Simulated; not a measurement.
HfGe:

```xyz
2
Lattice="3.2197 0.0000 0.0000 0.0000 3.2197 0.0000 0.0000 0.0000 4.1084" Properties=species:S:1:pos:R:3 pbc="T T T"
Hf    1.6098    1.6098    0.0000
Ge    0.0000    0.0000    0.0000
```

The cell was built by a generator and needn't be a form met in nature.

| Quantity | Value |
| --- | --- |
| Program | unnamed code |
| Task | single point |
| Functional | PBE |
| Potentials or basis | all-electron LAPW, scalar-relativistic |
| Cutoff | 428 eV (chosen from the basis error) |
| Basis error allowed | 0.001 eV/atom |
| k mesh | 8 × 8 × 7 |
| Occupations | fermi-dirac, width 0.05 eV |
| Spin | no spin polarisation |

On this cell: pressure 61.2 GPa; largest force under 0.003 eV/Å; band gap on the k mesh none (metal or under the smearing width).

The same run follows on a disturbed copy (atoms moved at random, drawn with an rms of 0.05 Å):

```
CELL_PARAMETERS angstrom
3.21967 0.00000 0.00000
0.00000 3.21967 0.00000
0.00000 0.00000 4.10843
ATOMIC_POSITIONS crystal
Hf 0.50233 0.50628 0.01556
Ge 0.01132 0.01158 0.00627
```

Question: What changes?

Answer: The energy (extrapolated to zero smearing) moves by +7.7 meV/atom; pressure 61.2 GPa; largest force 1.431 eV/Å; band gap on the k mesh none (metal or under the smearing width).

Forces in eV/Å, atoms in the order of the input:
```
Hf   1.183  0.697  0.406
Ge  -1.183 -0.697 -0.406
```

Stress tensor (GPa, compression positive):
```
92.62  0.31  0.17
 0.31 92.78  0.10
 0.17  0.10 -1.70
```

Caveats: the pressure on the cell as given is tens of GPa (some runs); the cell as given lies far from equilibrium (some runs).

Of two timed runs behind this (PBE single point; inputs of 2 atoms), the shorter needed 1.7 min of wall time and the longer 9.7 min, on one thread of Intel Xeon at 2.5 GHz (Skylake/Cascade Lake). Launch command: `dft run input.yaml --threads 1 --pin off --max-ram 3072MiB --backend cpu --events-out ev --progress --plain --runs-dir out`. The hosts were shared, so the times are rough. The program was a development build.
